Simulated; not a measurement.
# ThTe2 (CdCl2 type): other levels of theory at one geometry, part 4 of 4

Task: rerun one cell of ThTe2 (CdCl2 type) with changes to the functional and spin–orbit coupling, and weigh what each level gives against its time. This structure was made by substitution into a known type, so it needn't be the compound's stable form.

unnamed code; DFT at several levels, plane waves, PAW. Earlier steps stand in the parts before.

## Step 6: HSE06

input.yaml

```yaml
crystal:
  lattice:
    - [2.2687635532, 1.3098712482, 8.654209512]
    - [-2.2687635532, 1.3098712482, 8.654209512]
    - [0.0, -2.6197424964, 8.654209512]
  atoms:
    - { symbol: Th, position: [0.0, 0.0, 0.0] }
    - { symbol: Te, position: [0.265962744, 0.265962744, 0.265962744] }
    - { symbol: Te, position: [0.734037256, 0.734037256, 0.734037256] }
basis:
  ecutwfc: 420
  ecutrho_ratio: 4
kpoints:
  mp_grid: { grid: [4, 4, 4] }
hamiltonian:
  xc: hse06
scf:
  occupations: { method: gaussian, width: 0.05 }
output:
  forces: true
  stress: true
  eigenvalues: true
  populations: true
  hubbard: { sites: [{ species: Th, l: f }] }
  write_density: true
  write_potential: true
  elf: true
  volumetric_format: npy
```

Launch:

```sh
dft run input.yaml --threads 2 --pin off --max-ram 3072MiB --backend cpu --events-out ev --progress --plain --runs-dir out
```

The program printed:

```text
Warning: output.stress: scf.convergence.dr2_threshold = 1e-7 eV (the SCF's general default) is looser than the 3e-10 eV advised for a printed stress (1e-10 eV for each atom of the cell: 3). What an SCF threshold leaves in a stress goes as its square root, and in the free energy as the threshold itself, and one threshold admits the most on a small cell: of the crystals measured, under no hybrid functional and no lock of the moments, on runs that ended without the residual-converged pass, on stresses that held no estimate of that error, the worst erred by over 100 MPa in a component at 1e-7 eV an atom and by under 5 at 1e-10. Set scf.convergence.dr2_threshold to 3e-10 eV or tighter. The threshold is an SCF's pass mark: one that does not reach it within its budget of iterations ends unconverged, or closes short of it on a stop that the run arms, and scf.convergence.dr2_threshold's page says what that costs each kind of run
Warning: output.stress: scf.exx.energy_threshold = 1e-6 eV is looser than the 3e-8 eV advised for a stress under a hybrid functional (1e-8 eV for each atom of the cell: 3). Every SCF of the exchange loop can meet its threshold on dr2 while the loop round them stops early: no threshold on dr2 bounds what that leaves in the stress. Set scf.exx.energy_threshold to 3e-8 eV or tighter. The threshold is the loop's pass mark: a loop that does not reach it within its budget of cycles ends unconverged, and scf.exx.energy_threshold's page has the law
Warning: RAYON_NUM_THREADS=2 ignored (pool sized by the plan → 2); use --threads N
basis.fft_grid_basis auto: the FFT boxes are laid along the combinations [[1, -1, 0], [0, 1, 0], [0, -1, 1]] of the cell's own vectors, 4.538, 9.042 and 4.538 Å long. The dense box has 32×64×32 points. Along the cell's own vectors, as sized, it would have 64×64×64, 4.00 times as many. Of the 12 symmetry operations that the crystal satisfies within crystal.symmetry.tolerance (time reversal apart; of a slab, those that keep its plane) the dense box along the cell's own vectors carries 12, and the one as laid loses 8 of those. basis.fft_grid_basis: typed keeps the cell's own vectors: state it where this run's energies or levels are differenced outside the engine with another run's, or held beside a run that keeps those vectors. Those combinations have planes normal to reciprocal vector 3, as the cell's own vectors have. Each planar average written beside output.write_density, output.write_potential has a row for each plane of the box: 32. The volumetric files lie along those combinations, not along the cell's own vectors: a cube or XSF file states them, and fields.json those of NumPy files.
Th: projections on atomic orbitals take those of the free atom [Xe 4f14 5d10] 5f0 6s2 6p6 6d2 7s2, of charge +0.00 (hamiltonian.pseudopotentials.projection_atoms); the dataset's partial waves leave at most 9.8e-5 of an orbital's norm unspanned inside its sphere
Engine: dft, x86_64-unknown-linux-gnu
Pseudopotentials: kind: paw
Pseudopotential: Th, paw, valence charge 12, recommended cutoff 420 eV (normal), Th.paw
Pseudopotential: Te, paw, valence charge 16, recommended cutoff 420 eV (normal), Te.paw
Functional definition: HSE06
  parameter a = 0.25
  parameter omega = 0.11/bohr
  exchange = pbe_x - a*pbe_x_sr(omega) + a*exact_x_sr(omega)
  correlation = pbe_c
Crystal: 3 atoms, lattice volume = 154.311 Å³
Basis set: ecut = 420 eV, 3023 PW (Γ), FFT grids on a1−a2, a2, −a2+a3, exchange–correlation on 64×128×64 points (8 copies of the dense FFT grid, shifted against one another)
Bands: 27, of which v1, the nominal top of the filled ones, is band 22 counted from 1 (21 counted from 0)
Symmetry: 12 space group operations
Space group: R-3m (ITA 166), of the structure as read, at distance tolerance 5.4e-5 Å
k-points: 13 of 64
Non-local potential: Th, projectors of the file, l = 0: 3, l = 1: 2, l = 2: 2, l = 3: 3
Non-local potential: Te, projectors of the file, l = 0: 2, l = 1: 2, l = 2: 2, l = 3: 2
PAW form: soft (Blöchl's): semilocal exchange-correlation on the pseudo side does not see the compensation charge
PAW frozen core: Th, regenerated for the run's functional, and the local potential with it (the file was generated under x = pbe(κ = 0.804, μ = 0.2195149727645171), c = pbe(β = 0.06672455060314922))
PAW frozen core: Te, regenerated for the run's functional, and the local potential with it (the file was generated under x = pbe(κ = 0.804, μ = 0.2195149727645171), c = pbe(β = 0.06672455060314922))
PAW one-centre angular grid: Th, 590 points (default); XC on 64 Gauss nodes
PAW one-centre angular grid: Te, 590 points (default); XC on 64 Gauss nodes
Initial density: superposition of atomic densities (neutral atoms: chi_scale 0, normalization atom), corrected by the library's trained network
Initial wavefunctions: pseudopotential atomic-orbital guess
Functional: x = pbe(κ = 0.804, μ = 0.2195149727645171), c = pbe(β = 0.06672455060314922), warm-up for x = pbe(κ = 0.804, μ = 0.2195149727645171) + 0.25 (exact − pbe) at short range (hse, ω = 0.20786987370883472 Å⁻¹), c = pbe(β = 0.06672455060314922); HSE06 as pw.x's `hse` composes it (authors' and Libxc's form: `xc: wpbeh`)
SCF iter   1: F=—  HF=-27197.026761 eV  |F-HF|=—  |Δ(HF+E_count)|=         —  Δρ=1.52e-3  dr2=7.01e-3  ethr=1.77e-3  ⟨swp⟩=5.7  Hψ=1497  notcnv=0
preconditioner: auto → none  [insulator: Δε(μ)=1.766 eV  Ē_g=5.726 eV  σ=0.050 eV  W_gap=1.00  n_scr=30 (ndim 8)  ℏωp=12.0 eV  f_vac=0.262  D(μ)=0.00/eV (n_scr^D=0)]
SCF iter   2: F=—  HF=-27197.031963 eV  |F-HF|=—  |Δ(HF+E_count)|=   5.20e-3  Δρ=1.66e-3  dr2=1.81e-2  ethr=1.59e-5  ⟨swp⟩=6.8  Hψ=1326  notcnv=0
iter 3 solved again at ethr=6.72e-7 eV; its pass at ethr=1.59e-5 eV (dr2=2.96e-4 eV) is discarded
SCF iter   3: F=-27197.029231 eV  HF=-27197.029077 eV  |F-HF|=1.54e-4  |Δ(HF+E_count)|=   2.89e-3  Δρ=5.27e-4  dr2=2.91e-4  ethr=6.72e-7  ⟨swp⟩=3.8  Hψ=1724  notcnv=0
SCF 1 stopped early in 3 iterations: F = -27197.029231 eV  dr2 = 2.91e-4
Initial density: handed on by an earlier stage of this run
Initial wavefunctions: those handed on with the density
Functional: x = pbe(κ = 0.804, μ = 0.2195149727645171) + 0.25 (exact − pbe) at short range (hse, ω = 0.20786987370883472 Å⁻¹), c = pbe(β = 0.06672455060314922); HSE06 as pw.x's `hse` composes it (authors' and Libxc's form: `xc: wpbeh`)
Exchange kernel: α = 0.2500, screened, ω = 0.2079 Å⁻¹, Wigner–Seitz truncation, v(0) = 1042.9813 eV·Å³, q-mesh 4×4×4, nearest image of the exchange supercell L = 18.15 Å, pair-density grid 27×60×27, without the augmentation charges, whose exchange is taken in its separable form by FFT convolution over the k-point mesh (the finest that the files' search goes to), smooth part of the exact exchange by density-matrix convolution
Frozen-core exchange: fock
SCF iter   1: F=—  HF=-27208.732210 eV  |F-HF|=—  |Δ(HF+E_count)|=         —  Δρ=6.67e-3  dr2=2.53e-1  ethr=6.60e-6  ⟨swp⟩=15.0  Hψ=2093  notcnv=0
preconditioner: auto → none  [insulator: Δε(μ)=2.403 eV  Ē_g=7.607 eV  σ=0.050 eV  W_gap=1.00  n_scr=30 (ndim 8)  ℏωp=12.0 eV  f_vac=0.261  D(μ)=0.00/eV (n_scr^D=0)]
SCF iter   2: F=—  HF=-27208.702992 eV  |F-HF|=—  |Δ(HF+E_count)|=   2.92e-2  Δρ=4.51e-3  dr2=1.98e-1  ethr=6.60e-6  ⟨swp⟩=8.2  Hψ=1770  notcnv=0  defer=6
SCF iter   3: F=—  HF=-27208.663550 eV  |F-HF|=—  |Δ(HF+E_count)|=   3.94e-2  Δρ=1.38e-3  dr2=4.42e-3  ethr=6.60e-6  ⟨swp⟩=7.0  Hψ=1559  notcnv=0
SCF iter   4: F=—  HF=-27208.682570 eV  |F-HF|=—  |Δ(HF+E_count)|=   1.90e-2  Δρ=1.15e-3  dr2=3.56e-3  ethr=6.60e-6  ⟨swp⟩=5.5  Hψ=1109  notcnv=0
SCF iter   5: F=—  HF=-27208.681681 eV  |F-HF|=—  |Δ(HF+E_count)|=   8.88e-4  Δρ=4.05e-4  dr2=1.33e-4  ethr=6.60e-6  ⟨swp⟩=4.0  Hψ=949  notcnv=0
SCF iter   6: F=—  HF=-27208.681692 eV  |F-HF|=—  |Δ(HF+E_count)|=   1.10e-5  Δρ=6.18e-5  dr2=4.27e-5  ethr=2.39e-7  ⟨swp⟩=3.2  Hψ=690  notcnv=0
SCF iter   7: F=—  HF=-27208.682213 eV  |F-HF|=—  |Δ(HF+E_count)|=   5.20e-4  Δρ=7.73e-5  dr2=1.18e-5  ethr=7.77e-9  ⟨swp⟩=9.5  Hψ=1793  notcnv=0  defer=14
SCF iter   8: F=-27208.682209 eV  HF=-27208.682210 eV  |F-HF|=5.71e-7  |Δ(HF+E_count)|=   2.95e-6  Δρ=1.19e-5  dr2=4.62e-7  ethr=7.77e-9  ⟨swp⟩=4.8  Hψ=1001  notcnv=0  defer=4
SCF 2 stopped early in 8 iterations: F = -27208.682209 eV  dr2 = 4.62e-7
  Residual-converged pass: ⟨swp⟩=4.4  Hψ=1074  notcnv=0  max |occ|·‖R‖ = 6.6e-6 eV (tolerance 6.7e-6 eV)  dr2=4.87e-7  dr2_onsite=3.79e-8  max |Δocc| = 7.0e-240
hybrid outer 1: dexx = +2.318e-2 eV, tail = 1.17e-4 eV
Exchange kernel: α = 0.2500, screened, ω = 0.2079 Å⁻¹, Wigner–Seitz truncation, v(0) = 1042.9813 eV·Å³, q-mesh 4×4×4, nearest image of the exchange supercell L = 18.15 Å, pair-density grid 27×60×27, without the augmentation charges, whose exchange is taken in its separable form by FFT convolution over the k-point mesh (the finest that the files' search goes to), smooth part of the exact exchange by density-matrix convolution
Frozen-core exchange: fock
SCF iter   1: F=—  HF=-27208.682268 eV  |F-HF|=—  |Δ(HF+E_count)|=         —  Δρ=3.21e-5  dr2=2.66e-6  ethr=1.33e-6  ⟨swp⟩=9.2  Hψ=985  notcnv=0
preconditioner: auto → none  [insulator: Δε(μ)=2.317 eV  Ē_g=7.166 eV  σ=0.050 eV  W_gap=1.00  n_scr=30 (ndim 8)  ℏωp=12.0 eV  f_vac=0.261  D(μ)=0.00/eV (n_scr^D=0)]
SCF iter   2: F=—  HF=-27208.682270 eV  |F-HF|=—  |Δ(HF+E_count)|=   2.32e-6  Δρ=2.22e-5  dr2=1.07e-6  ethr=5.59e-9  ⟨swp⟩=7.1  Hψ=1266  notcnv=0  defer=4
SCF iter   3: F=—  HF=-27208.682270 eV  |F-HF|=—  |Δ(HF+E_count)|=   3.48e-7  Δρ=9.30e-6  dr2=1.03e-7  ethr=2.22e-9  ⟨swp⟩=3.8  Hψ=748  notcnv=0  defer=4
SCF iter   4: F=—  HF=-27208.682270 eV  |F-HF|=—  |Δ(HF+E_count)|=   1.91e-7  Δρ=3.10e-6  dr2=3.92e-8  ethr=1.90e-10  ⟨swp⟩=7.4  Hψ=1281  notcnv=0  defer=9
SCF iter   5: F=—  HF=-27208.682270 eV  |F-HF|=—  |Δ(HF+E_count)|=   1.02e-8  Δρ=5.68e-7  dr2=1.43e-9  ethr=8.64e-11  ⟨swp⟩=3.7  Hψ=762  notcnv=0  defer=5
SCF iter   6: F=-27208.682270 eV  HF=-27208.682270 eV  |F-HF|=1.67e-10  |Δ(HF+E_count)|=   6.18e-9  Δρ=2.84e-7  dr2=2.42e-10  ethr=2.16e-12  ⟨swp⟩=7.2  Hψ=1372  notcnv=0  defer=9
SCF 3 converged in 6 iterations: F = -27208.682270 eV  dr2 = 2.42e-10
  Residual-converged pass: ⟨swp⟩=3.0  Hψ=719  notcnv=0  max |occ|·‖R‖ = 5.0e-7 eV (tolerance 5.4e-7 eV)  dr2=2.38e-10  dr2_onsite=1.95e-11  max |Δocc| = 1.4e-242
hybrid outer 2: dexx = +2.071e-6 eV, tail = 1.62e-8 eV, Δε = 2.53e-3 eV (about 5.73e-5 eV left of the loop's levels), ΔF = 9.58e-3 eV/Å (tail 9.58e-4)
WARN: The input density's exchange-correlation potential varies sharply where the density is thin. Do not read a vacuum level from v_tot or v_xc, or from such a field of the output density. On a cell that repeats whose density bears no net charge and no dipole along the vacuum's axis use v_es (v_loc + v_h of the components); under efield.dipole_correction with no amplitude use v_es + v_field, which holds any external_charges[].barrier, or the levels of the report's work_function block, which leave it out; under a non-zero efield.amplitude the vacuum is tilted and has no level; on a cell that repeats and bears such a dipole with no correction it is tilted too, and efield.dipole_correction with no amplitude gives each side of its ramp a level where efield: is served; in a cell that repeats whose density bears a net charge (total_charge, or a fill off its count) it is curved and has none; of a slab under crystal.periodic whose density bears no net charge use v_es, which has a level on each side, short of where the two are joined; of another it falls or rises all the way out and has none; of a slab beside external_charges read slab_vacuum_level instead, which it has where they leave it neutral. The grid or the basis barely resolves most such structure, and the values can differ between equally converged runs; as a rule a tighter scf.convergence.dr2_threshold does not remove it. Where the density itself ripples (under the LDA too) a higher basis.ecutwfc lessens it. The files hold the spikes' plane waves up to the density's cutoff. Files: v_tot and the like, and their columns of v_z.tsv (output.write_potential); v_xc and the like, and their columns of v_comp_z.tsv (output.write_potential_components); where files of the output density stand in their place, no point of their own thin density is over the threshold below, and this is of outcome.potential() and, of a run that writes arrays (npy), the arrays of these names. Measured: with its Gaussian average of σ = 0.25 Å subtracted twice, the exchange-correlation potential is over 0.1 eV at 103 of the grid points where the equally averaged density (valence and model cores) is under 1e-3 e/Å³, and 2.08 eV at the most among them, at an averaged density of 8.0e-4 e/Å³. See output.write_potential in the manual, Limitations
hybrid SCF converged: 2 outer / 14 inner (+3 warm-up), last move |dexx| = 2.07e-6 eV, tail = 1.62e-8 eV
Stability not checked: this state was not tested for a lower state beside it, because the functional holds exact exchange (a hybrid, or Hartree-Fock), whose exchange loop this test does not read (fock_operator; see scf.lower_state_search)
Free energy (F): -27208.682270 eV
Frozen-core exchange: fock
Harris-Foulkes:  -27208.682270 eV  (|F-HF|=1.67e-10)
Internal energy: -27208.682270 eV  (E = F + TS)
E sigma→0 (E₀):  -27208.682270 eV
Fermi energy:    5.038340 eV
--- Per-component energies (eV) ---
  E_band       = -827.339532
  E_kinetic    = 583.114529
  E_local      = -5067.220893  (includes V_loc(G=0)·N_el)
  E_nonlocal   = -466.684277
  E_hartree    = 2699.316557
  E_xc         = -507.563346
  E_vxc        = -309.123385  (∫ρ·V_xc dr)
  E_exx        = -113.096059  (= α·E_x^exact, valence–valence)
  E_paw        = -21401.066709  (= ΣΔE_a)
  E_vpaw       = -739.867257  (= ΣTr[D̂ρ^β])
  E_aug_tail   = -0.000394  (compensation charges beyond the density's cutoff)
  E_ewald      = -2934.870148
  E_core_change = -0.611531  (= ΣΔE_core)
  E_smearing   = -0.000000  (= −TS)
  E_closure    = -0.000000  (closes the sum)
  Σ components = -27208.682270   (vs F -27208.682270, Δ=3.64e-12)
--- Forces (eV/Å), atoms counted from 1 ---
  atom   1  Th    -0.00000000     0.00000000     0.00000000
  atom   2  Te     0.00000000     0.00000000     0.09010820
  atom   3  Te    -0.00000000    -0.00000000    -0.09010820
  max |Σ_I F_I| component: 4.16e-17 eV/Å
--- Stress (GPa, compression-positive) ---
       -0.405841       0.000000       0.000000
        0.000000      -0.405841       0.000000
        0.000000       0.000000      -0.391101
  P = ⅓ Tr σ = -0.4009 GPa (-4.009 kbar)
--- Band table (eV; the first three rows and the last of 13) ---
  k-point 0: bands = ["-37.9216", "-33.4422", "-33.4422", "-33.4421", "-33.4421", "-33.4301", "-33.4299", "-33.4280", "-33.4280", "-33.4273", "-33.4273", "-14.7826", "-14.4952", "-14.4952", "-7.0694", "-6.0123", "1.1485", "2.1098", "2.1098", "3.5279", "3.8778", "3.8778", "6.8586", "6.8586", "7.4823", "7.6246", "8.0960"]
  k-point 1: bands = ["-37.9182", "-33.4423", "-33.4422", "-33.4417", "-33.4402", "-33.4299", "-33.4297", "-33.4278", "-33.4276", "-33.4274", "-33.4270", "-14.7315", "-14.6946", "-14.5338", "-6.5997", "-6.1796", "1.4890", "1.9282", "2.3131", "2.5054", "3.5187", "3.8795", "6.4444", "7.3416", "7.4758", "7.8765", "8.0790"]
  k-point 2: bands = ["-37.9149", "-33.4423", "-33.4422", "-33.4414", "-33.4382", "-33.4298", "-33.4295", "-33.4276", "-33.4275", "-33.4272", "-33.4266", "-14.9033", "-14.6522", "-14.5719", "-6.5525", "-5.8802", "0.7874", "2.3284", "2.4704", "2.5391", "3.3773", "3.4911", "6.2644", "7.6249", "7.7346", "7.9477", "8.1708"]
  k-point 12: bands = ["-37.9215", "-33.4422", "-33.4422", "-33.4420", "-33.4420", "-33.4301", "-33.4299", "-33.4280", "-33.4280", "-33.4273", "-33.4273", "-14.7826", "-14.4952", "-14.4952", "-7.0581", "-6.0300", "1.2875", "2.1129", "2.1129", "3.2516", "3.8710", "3.8710", "6.8611", "6.8611", "7.5276", "7.5707", "8.0951"]
--- Löwdin populations: 3 sites ---
  site symbol       q [e]
     0     Th     11.4477
     1     Te     16.2242
     2     Te     16.2242
  spilling = 0.002362 (of n_electrons = 44.000000)
--- Occupation matrices: 1 shell (Löwdin-built; ε = 2.00e-2, provisional) ---
  Th0 f_5F: site group D3d (-3m)
  Th0 f_5F -      Tr n = 0.2421  λ = 0.001 0.020 0.020 0.024 0.052 0.052 0.073  [4× x(x2-3y2) 0.25 (T2u 0.75) Eu(0.50) | 2× z(x2-y2) 0.42 (T1u 1.00) Eu(1.00) | y(3x2-y2) 0.60 (T1u 1.00) A2u(1.00)]
  Tr n, λ and their labels are of the run-group-symmetrised matrices; stabiliser: 24 of 24 elements of G0×{1,Θ} (closed), max defect 2.4e-16 at τ = 4.2e-3
```

Wall time 43 s (2 threads of Intel Xeon 6975P-C (Granite Rapids), shared host); peak memory 2.6 GiB.

Result: volume 51.437 Å³/atom, pressure -0.40 GPa, gap on the mesh 2.32 eV.

The maps below are laid out on this run's own conventional cell (a, b, c = 4.538, 4.538, 25.963 Å).

Density in a lattice plane of the grid's cell (edges 4.54 and 25.96 Å, at 0.000 of the third edge), which holds Th and Te.

Ten even steps from ' ' (0.00 e/Å³) to '@' (8.92 e/Å³):
```
            
            
            
            
@@        ..
..          
            
            
            
            
            
            
            
..          
@@..        
            
            
            
            
  ..      ..
```
Columns run along the first of these edges and rows up along the second, over one cell in 6 and 20 even steps from the bottom left corner. Atoms in the plane (fractional): Th at (0.00, 0.00), Te at (0.00, 0.27), Te at (0.00, 0.73).

ELF in the same plane.

Ten even steps from ' ' (0.00) to '@' (0.83):
```
==..##%%##..
  ..##%%##..
            
@@##::  ::##
  **%%  %%**
++##--  --##
::....--....
  ::%%@@%%::
    ++##++  
            
    ++##++  
  ::%%@@%%::
::....--....
++##--  --##
  **%%  %%**
@@##::  ::##
            
  ..##%%##..
==..##%%##..
  @@..::..@@
```
Columns run along the first of these edges and rows up along the second, over one cell in 6 and 20 even steps from the bottom left corner. Atoms in the plane (fractional): Th at (0.00, 0.00), Te at (0.00, 0.27), Te at (0.00, 0.73).

Both are smooth fields of the valence electrons: close to the nuclei they are not physical.

Outside the cores ELF peaks at 0.80 beside Te, off the lines to its neighbours, 1.4 Å from Te.

## Step 7: All levels side by side

The summary covers parts 1 to 4.

| level | mesh | gap on the mesh (eV) | gap less HSE06's (eV) | pressure (GPa) | time |
| --- | --- | --- | --- | --- | --- |
| PBE | 6×6×6 | 1.75 | -0.57 | 0.0 | 17 s* |
| LDA | 6×6×6 | 1.67 | -0.65 | -2.3 | 2.4 s |
| PBEsol | 6×6×6 | 1.69 | -0.62 | -1.4 | 2.3 s |
| PBE+SOC | 6×6×6 | 1.54 | -0.77 | 0.0 | 18 s* |
| r²SCAN | 6×6×6 | 2.09 | -0.23 | 0.0 | 5.8 s |
| HSE06 | 4×4×4 | 2.32 | 0 | -0.4 | 43 s |

Times are on 2 threads of Intel Xeon 6975P-C (Granite Rapids), shared host. * Includes bands or densities of states.

The pressure runs from -2.3 GPa (LDA) to 0.0 GPa (PBE); a negative pressure means that level wants a smaller cell, a positive one a larger cell. The gap is widest with HSE06 (2.32 eV) and narrowest with PBE+SOC (1.54 eV). Spin–orbit coupling alone moves the gap by -0.21 eV. Taking HSE06 as the top rung, r²SCAN comes nearest in gap (-0.23 eV) at 11 s of CPU time against 81 s; the meshes differ, and the hybrid has no spin–orbit coupling. Total energies of different levels have different zeros and can't be compared.
